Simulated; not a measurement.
# CsI2: the cost of one run

Method: DFT PBE, scalar-relativistic, plane waves, PAW.

## 1. The structure to begin with

The structure is cubic, space group Fm-3m (No. 225). Conventional cell: a = 8.023 Å, b = 8.023 Å, c = 8.023 Å, α = 90.00°, β = 90.00°, γ = 90.00°. Around Cs (site symmetry m-3m) lie 8 I at 3.47 Å. Around I (site symmetry -43m) lie 4 Cs at 3.47 Å.

Structure file:

```cif
data_structure
_symmetry_space_group_name_H-M 'P 1'
_symmetry_Int_Tables_number 1
_cell_length_a 5.6732
_cell_length_b 5.6732
_cell_length_c 5.6732
_cell_angle_alpha 60.000
_cell_angle_beta 60.000
_cell_angle_gamma 60.000
_cell_volume 129.11
loop_
_atom_site_label
_atom_site_type_symbol
_atom_site_fract_x
_atom_site_fract_y
_atom_site_fract_z
_atom_site_occupancy
Cs1 Cs 0.00000 0.00000 0.00000 1
I1 I 0.25000 0.25000 0.25000 1
I2 I 0.75000 0.75000 0.75000 1
```

Recipe of the guess: species swapped into a database cell of SmH2 (Fm-3m, No. 225), with Cs on the Sm sites and I on the H sites. Its size is a rough estimate.

## 2. A first look at the guess

input.yaml reads:

```yaml
crystal:
  lattice:
    - [0.0, 4.01155528, 4.01155528]
    - [4.01155528, 0.0, 4.01155528]
    - [4.01155528, 4.01155528, 0.0]
  atoms:
    - { symbol: Cs, position: [0.0, 0.0, 0.0] }
    - { symbol: I, position: [0.25, 0.25, 0.25] }
    - { symbol: I, position: [0.75, 0.75, 0.75] }
basis:
  ecutwfc: 420
kpoints:
  mp_grid: { grid: [4, 4, 4] }
hamiltonian:
  xc: pbe
scf:
  occupations: { method: gaussian, width: 0.1 }
  lower_state_search: "off"
output:
  forces: true
  stress: true
  eigenvalues: true
```

The run is started by

```console
$ dft run input.yaml --threads 1 --pin off --max-ram 2560MiB --backend cpu --events-out ev --progress --plain --runs-dir out
```

Q: Estimate wall time and peak memory on 1 thread of Intel Xeon Platinum 8259CL at 2.50GHz (Skylake/Cascade Lake), shared host.

About 2.6 s, with a peak of 0.43 GiB.
